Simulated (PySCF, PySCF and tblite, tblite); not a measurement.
# C7H7N: conformers and averaged spectra, part 3 of 3

PySCF and tblite. Atoms count from 0. Earlier steps stand in the parts before.

## Step 12: Shieldings, conformer 1: KT2/pcSseg-1

The job: settings as JSON, then the geometry in Å.

```
{"job": {"xc": "KT2", "basis": "pcSseg-1", "kind": "nmr", "pop": false}, "charge": 0, "multiplicity": 1}
C     -2.797529     0.466266     0.133749
C     -1.860925    -0.411456    -0.239260
C     -0.416523    -0.143697    -0.171137
C      0.502247    -1.122263    -0.579713
C      1.863818    -0.848759    -0.502791
C      2.271113     0.391596    -0.021309
C      1.282092     1.301343     0.360838
N     -0.015760     1.048603     0.290057
H     -3.860953     0.225199     0.069298
H     -2.501921     1.449887     0.510014
H     -2.148290    -1.398260    -0.616755
H      0.142920    -2.084560    -0.951666
H      2.597623    -1.595762    -0.815042
H      3.327475     0.654743     0.059645
H      1.565194     2.288644     0.745493
```

Standard output:

```text
coarse grid: 13008 points
cycle   1  E = -331.3733450869  dE =  1.045e+00  |g| = 4.637e-01  |ddm| = 3.823e+00
cycle   2  E = -331.3226312972  dE =  5.071e-02  |g| = 6.504e-01  |ddm| = 1.418e+00
cycle   3  E = -331.4288518056  dE = -1.062e-01  |g| = 1.632e-01  |ddm| = 9.032e-01
cycle   4  E = -331.4346582674  dE = -5.806e-03  |g| = 4.843e-02  |ddm| = 1.985e-01
cycle   5  E = -331.4352005355  dE = -5.423e-04  |g| = 1.914e-02  |ddm| = 8.054e-02
cycle   6  E = -331.4353057150  dE = -1.052e-04  |g| = 4.535e-03  |ddm| = 2.328e-02
cycle   7  E = -331.4353110578  dE = -5.343e-06  |g| = 1.062e-03  |ddm| = 5.131e-03
final grid: 127056 points
cycle   8  E = -331.4231736687  dE = -2.625e-04  |g| = 1.271e-02  |ddm| = 1.037e-01
cycle   9  E = -331.4231532907  dE =  2.038e-05  |g| = 1.509e-02  |ddm| = 2.936e-02
cycle  10  E = -331.4232164515  dE = -6.316e-05  |g| = 1.540e-03  |ddm| = 1.806e-02
cycle  11  E = -331.4232167377  dE = -2.862e-07  |g| = 1.009e-03  |ddm| = 2.156e-03
cycle  12  E = -331.4232170181  dE = -2.804e-07  |g| = 2.412e-04  |ddm| = 1.198e-03
cycle  13  E = -331.4232170317  dE = -1.361e-08  |g| = 9.322e-05  |ddm| = 2.760e-04
cycle  14  E = -331.4232170340  dE = -2.286e-09  |g| = 1.454e-05  |ddm| = 9.055e-05
cycle  15  E = -331.4232170341  dE = -4.195e-11  |g| = 6.241e-06  |ddm| = 1.724e-05
converged SCF energy = -331.4232170341

GIAO shielding tensors (ppm)
atom      isotropic    diamagn.    paramagn.     s11        s22        s33       span
  0 C       65.519     253.375    -187.856    -37.191     63.433    170.316    207.507
  1 C       49.597     254.303    -204.706    -50.073     64.762    134.101    184.174
  2 C       35.301     255.087    -219.786    -51.955     13.294    144.564    196.519
  3 C       65.105     255.822    -190.717    -26.883     62.218    159.980    186.863
  4 C       53.091     252.196    -199.104    -51.398     38.098    172.574    223.972
  5 C       65.963     257.998    -192.036    -35.729     63.545    170.072    205.800
  6 C       39.650     251.334    -211.684    -58.407     38.984    138.374    196.781
  7 N      -51.005     332.621    -383.626   -320.922   -125.176    293.082    614.004
  8 H       25.706      26.721      -1.016     23.607     25.046     28.464      4.856
  9 H       24.088      31.326      -7.238     21.538     22.909     27.817      6.278
 10 H       24.805      31.481      -6.676     22.840     23.300     28.275      5.434
 11 H       24.566      32.923      -8.357     21.561     24.084     28.052      6.491
 12 H       23.868      29.899      -6.031     20.929     24.277     26.399      5.470
 13 H       24.509      30.145      -5.636     22.263     24.384     26.880      4.617
 14 H       22.828      29.926      -7.098     18.765     23.452     26.268      7.503
```

It took 27 s on 1 thread of Arm Neoverse V1, shared host; peak memory 0.92 GiB.

This run: HOMO -5.90 eV, LUMO -2.19 eV; dipole 1.75 D.

## Step 13: Single-point energy, conformer 1: HF/6-311G**

Changed since step 12:

```diff
@@ -1,2 +1,2 @@
-{"job": {"xc": "KT2", "basis": "pcSseg-1", "kind": "nmr", "pop": false}, "charge": 0, "multiplicity": 1}
+{"job": {"xc": "HF", "basis": "6-311G**", "kind": "sp"}, "charge": 0, "multiplicity": 1}
 C     -2.797529     0.466266     0.133749
```

Standard output:

```text
final grid: 127056 points
cycle   1  E = -323.5493478641  dE =  2.239e+00  |g| = 5.277e-01  |ddm| = 3.306e+00
cycle   2  E = -323.6385251053  dE = -8.918e-02  |g| = 2.030e-01  |ddm| = 6.823e-01
cycle   3  E = -323.6481296483  dE = -9.605e-03  |g| = 9.447e-02  |ddm| = 2.868e-01
cycle   4  E = -323.6505221974  dE = -2.393e-03  |g| = 2.024e-02  |ddm| = 1.008e-01
cycle   5  E = -323.6506379815  dE = -1.158e-04  |g| = 4.945e-03  |ddm| = 2.717e-02
cycle   6  E = -323.6506505613  dE = -1.258e-05  |g| = 2.215e-03  |ddm| = 8.663e-03
cycle   7  E = -323.6506531075  dE = -2.546e-06  |g| = 8.013e-04  |ddm| = 4.398e-03
cycle   8  E = -323.6506534451  dE = -3.376e-07  |g| = 2.894e-04  |ddm| = 1.338e-03
cycle   9  E = -323.6506535017  dE = -5.661e-08  |g| = 1.025e-04  |ddm| = 5.460e-04
cycle  10  E = -323.6506535102  dE = -8.481e-09  |g| = 5.862e-05  |ddm| = 1.683e-04
cycle  11  E = -323.6506535136  dE = -3.459e-09  |g| = 2.636e-05  |ddm| = 1.239e-04
cycle  12  E = -323.6506535145  dE = -8.902e-10  |g| = 9.578e-06  |ddm| = 7.057e-05
converged SCF energy = -323.6506535145
```

Wall time 3.3 s (1 thread of Arm Neoverse V1, shared host); peak memory 0.66 GiB.

In short: HOMO -8.51 eV, LUMO 2.41 eV; dipole 1.81 D.

## Step 14: Shieldings, conformer 2: KT2/pcSseg-1

The job: settings as JSON, then the geometry in Å.

```
{"job": {"xc": "KT2", "basis": "pcSseg-1", "kind": "nmr", "pop": false}, "charge": 0, "multiplicity": 1}
C      2.792959     0.087680    -0.127094
C      1.749203    -0.741538    -0.016805
C      0.337210    -0.371714     0.163360
C     -0.104484     0.959734     0.240396
C     -1.458345     1.213097     0.411289
C     -2.340107     0.136870     0.500894
C     -1.809595    -1.149080     0.413507
N     -0.516209    -1.401005     0.250221
H      3.804795    -0.302120    -0.259013
H      2.689152     1.176176    -0.090500
H      1.901408    -1.824673    -0.057912
H      0.606871     1.784117     0.166640
H     -1.824224     2.240996     0.474138
H     -3.413002     0.288023     0.635443
H     -2.469383    -2.022431     0.479296
```

Standard output:

```text
coarse grid: 13008 points
cycle   1  E = -331.3734673883  dE =  1.041e+00  |g| = 4.547e-01  |ddm| = 3.839e+00
cycle   2  E = -331.3320645665  dE =  4.140e-02  |g| = 6.156e-01  |ddm| = 1.314e+00
cycle   3  E = -331.4291821943  dE = -9.712e-02  |g| = 1.328e-01  |ddm| = 8.019e-01
cycle   4  E = -331.4325845888  dE = -3.402e-03  |g| = 5.136e-02  |ddm| = 1.519e-01
cycle   5  E = -331.4331652738  dE = -5.807e-04  |g| = 1.981e-02  |ddm| = 8.103e-02
cycle   6  E = -331.4332776425  dE = -1.124e-04  |g| = 4.889e-03  |ddm| = 2.473e-02
cycle   7  E = -331.4332835667  dE = -5.924e-06  |g| = 1.333e-03  |ddm| = 5.283e-03
final grid: 127056 points
cycle   8  E = -331.4215688190  dE = -2.705e-04  |g| = 1.316e-02  |ddm| = 9.842e-02
cycle   9  E = -331.4215428521  dE =  2.597e-05  |g| = 1.602e-02  |ddm| = 3.149e-02
cycle  10  E = -331.4216121891  dE = -6.934e-05  |g| = 3.169e-03  |ddm| = 2.036e-02
cycle  11  E = -331.4216146013  dE = -2.412e-06  |g| = 1.400e-03  |ddm| = 4.596e-03
cycle  12  E = -331.4216151386  dE = -5.373e-07  |g| = 2.615e-04  |ddm| = 1.771e-03
cycle  13  E = -331.4216151507  dE = -1.203e-08  |g| = 1.378e-04  |ddm| = 3.435e-04
cycle  14  E = -331.4216151548  dE = -4.111e-09  |g| = 5.455e-05  |ddm| = 1.614e-04
cycle  15  E = -331.4216151556  dE = -7.922e-10  |g| = 1.059e-05  |ddm| = 6.024e-05
converged SCF energy = -331.4216151556

GIAO shielding tensors (ppm)
atom      isotropic    diamagn.    paramagn.     s11        s22        s33       span
  0 C       71.412     257.146    -185.734    -30.520     77.574    167.184    197.704
  1 C       44.049     251.348    -207.298    -53.925     55.931    130.142    184.067
  2 C       34.407     255.221    -220.813    -53.885     13.943    143.165    197.051
  3 C       71.044     257.175    -186.130    -28.985     63.432    178.685    207.670
  4 C       54.234     252.205    -197.971    -50.193     38.975    173.918    224.110
  5 C       66.079     257.927    -191.848    -35.109     62.948    170.398    205.507
  6 C       39.369     251.264    -211.895    -59.799     39.497    138.408    198.207
  7 N      -70.388     331.465    -401.853   -345.852   -127.744    262.431    608.283
  8 H       25.656      27.077      -1.422     23.992     24.407     28.568      4.576
  9 H       25.135      33.030      -7.895     23.191     23.634     28.581      5.390
 10 H       24.493      30.149      -5.655     22.495     23.309     27.676      5.180
 11 H       23.742      34.426     -10.684     19.809     23.064     28.352      8.543
 12 H       23.855      30.511      -6.656     20.718     24.318     26.529      5.811
 13 H       24.532      29.954      -5.422     22.266     24.395     26.935      4.669
 14 H       22.843      29.048      -6.205     19.072     23.171     26.287      7.215
```

Run time: 27 s. Hardware: 1 thread of Arm Neoverse V1, shared host; peak memory 0.92 GiB.

This run: HOMO -5.98 eV, LUMO -2.21 eV; dipole 1.97 D.

## Step 15: Single-point energy, conformer 2: HF/6-311G**

Changed since step 14:

```diff
@@ -1,2 +1,2 @@
-{"job": {"xc": "KT2", "basis": "pcSseg-1", "kind": "nmr", "pop": false}, "charge": 0, "multiplicity": 1}
+{"job": {"xc": "HF", "basis": "6-311G**", "kind": "sp"}, "charge": 0, "multiplicity": 1}
 C      2.792959     0.087680    -0.127094
```

Standard output:

```text
final grid: 127056 points
cycle   1  E = -323.5485727796  dE =  2.233e+00  |g| = 5.241e-01  |ddm| = 3.326e+00
cycle   2  E = -323.6375616988  dE = -8.899e-02  |g| = 1.954e-01  |ddm| = 6.829e-01
cycle   3  E = -323.6466666748  dE = -9.105e-03  |g| = 9.040e-02  |ddm| = 2.714e-01
cycle   4  E = -323.6488384363  dE = -2.172e-03  |g| = 1.980e-02  |ddm| = 9.689e-02
cycle   5  E = -323.6489488162  dE = -1.104e-04  |g| = 5.037e-03  |ddm| = 2.695e-02
cycle   6  E = -323.6489619924  dE = -1.318e-05  |g| = 2.337e-03  |ddm| = 8.302e-03
cycle   7  E = -323.6489648478  dE = -2.855e-06  |g| = 9.235e-04  |ddm| = 4.237e-03
cycle   8  E = -323.6489653917  dE = -5.439e-07  |g| = 3.817e-04  |ddm| = 1.525e-03
cycle   9  E = -323.6489655184  dE = -1.267e-07  |g| = 1.606e-04  |ddm| = 7.959e-04
cycle  10  E = -323.6489655441  dE = -2.571e-08  |g| = 8.639e-05  |ddm| = 3.054e-04
cycle  11  E = -323.6489655539  dE = -9.789e-09  |g| = 3.185e-05  |ddm| = 2.409e-04
cycle  12  E = -323.6489655551  dE = -1.186e-09  |g| = 1.015e-05  |ddm| = 8.757e-05
cycle  13  E = -323.6489655552  dE = -9.015e-11  |g| = 2.712e-06  |ddm| = 2.513e-05
converged SCF energy = -323.6489655552
```

It took 3.5 s on 1 thread of Arm Neoverse V1, shared host; peak memory 0.66 GiB.

In short: HOMO -8.61 eV, LUMO 2.40 eV; dipole 2.11 D.

## Step 16: The ensemble: properties at KT2/pcSseg-1

The job: settings as JSON, then the geometry in Å.

```
{"job": {"study": "conf", "smiles": "C=Cc1ccccn1", "search": {"seed": 2635, "n_embed": 90, "ff_keep": 14, "window": 3.0, "nmax": 8, "temps": [180, 230, 298.15, 330, 400], "t_ref": 298.15, "order": 0.002, "geom": true}, "level": {"nmr": {"xc": "KT2", "basis": "pcSseg-1"}, "sp": {"xc": "HF", "basis": "6-311G**"}, "change": "KT2/pcSseg-1; energies HF/6-311G**", "top": 4}, "kind": "conf"}, "charge": 0, "multiplicity": 1}
C     -2.797529     0.466266     0.133749
C     -1.860925    -0.411456    -0.239260
C     -0.416523    -0.143697    -0.171137
C      0.502247    -1.122263    -0.579713
C      1.863818    -0.848759    -0.502791
C      2.271113     0.391596    -0.021309
C      1.282092     1.301343     0.360838
N     -0.015760     1.048603     0.290057
H     -3.860953     0.225199     0.069298
H     -2.501921     1.449887     0.510014
H     -2.148290    -1.398260    -0.616755
H      0.142920    -2.084560    -0.951666
H      2.597623    -1.595762    -0.815042
H      3.327475     0.654743     0.059645
H      1.565194     2.288644     0.745493
```

Standard output:

```text
conformer  sym    E(xTB)   E(DFT)   G(298.15 K)  weight  dipole/D
    1     Cs      0.000    0.000    0.000   0.8367    1.812
    2     Cs      0.465    1.047    0.968   0.1633    2.112

mean shielding (ppm) by class
class atoms           180 K      230 K   298.15 K      330 K      400 K
  0 C  0             65.871     66.141     66.482      66.62     66.876
  1 C  1             49.265     49.012     48.691     48.561      48.32
  2 C  2             35.248     35.207     35.155     35.134     35.095
  3 C  3              65.46     65.732     66.075     66.214     66.472
  4 C  4              53.16     53.212     53.278     53.305     53.354
  5 C  5             65.969     65.975     65.982     65.984     65.989
  6 C  6             39.633     39.621     39.604     39.598     39.586
  7 N  7            -52.163     -53.05    -54.171    -54.625    -55.467
  8 H  8             25.703     25.701     25.698     25.696     25.694
  9 H  9              24.15     24.198     24.259     24.283     24.329
 10 H  10            24.786     24.772     24.754     24.747     24.733
 11 H  11            24.516     24.479     24.431     24.412     24.376
 12 H  12            23.867     23.867     23.866     23.866     23.865
 13 H  13            24.511     24.512     24.513     24.514     24.515
 14 H  14            22.829      22.83     22.831     22.831     22.832
```

Wall time 62 s (1 thread of Arm Neoverse V1, shared host). This counts the runs that the step sums up.

Against the first level, at 298 K (shifts, ppm; largest changes first):

```
atoms  wB97X-D/pcSseg-1 in chloroform  KT2/pcSseg-1  change
   N7                           341.8         318.5   -23.3
   C4                           145.9         129.9   -16.0
   C6                           157.5         143.6   -13.9
   C2                           161.6         148.1   -13.5
   C5                           129.9         117.2   -12.7
   C0                           128.7         116.7   -12.0
   C1                           146.4         134.5   -11.8
   C3                           128.4         117.1   -11.3
  H11                            7.55          6.75   -0.80
  H12                            7.98          7.31   -0.67
```

Weights: from CAM-B3LYP/def2-TZVP in chloroform energies 1: 65 %, 2: 35 %; from HF/6-311G** energies 1: 84 %, 2: 16 % (with a dispersion term where the level has one and the same thermal terms, so they don't follow from the SCF energies alone). Times: 2.5 min and 62 s.

## Step 17: What came out

The summary covers parts 1 to 3.

| quantity | value |
| --- | --- |
| conformers | 2; the first in weight is no. 1 (Cs), 65 % at 298 K |
| root-mean-square dipole | 2.62 D |
| averaged $^{13}$C shifts (wB97X-D/pcSseg-1 in chloroform) | 161.6, 157.5, 146.4, 145.9, 129.9, 128.7, 128.4 ppm |
| averaged $^{1}$H shifts (wB97X-D/pcSseg-1 in chloroform) | 8.74, 7.98, 7.55, 7.33, 7.07, 6.93, 6.00 ppm |

**Reading.** At 298 K conformer 1 holds 65 % of the ensemble (74 % at 180 K, 61 % at 400 K). Among conformers over 5 %, H9 differs by 0.77 ppm, while the average moves by 0.10 ppm from 180 to 400 K. Against 3 measured $^{1}$H shifts the average misses by 0.50 ppm, the leading conformer alone by 0.56 ppm. Vibration is missing from the shifts, so part of that gap is not the functional's. Between wB97X-D/pcSseg-1 in chloroform and KT2/pcSseg-1, N7 changes most, by 23.3 ppm; the energies behind both averages, dispersion terms included where typed, rank the same conformer first.
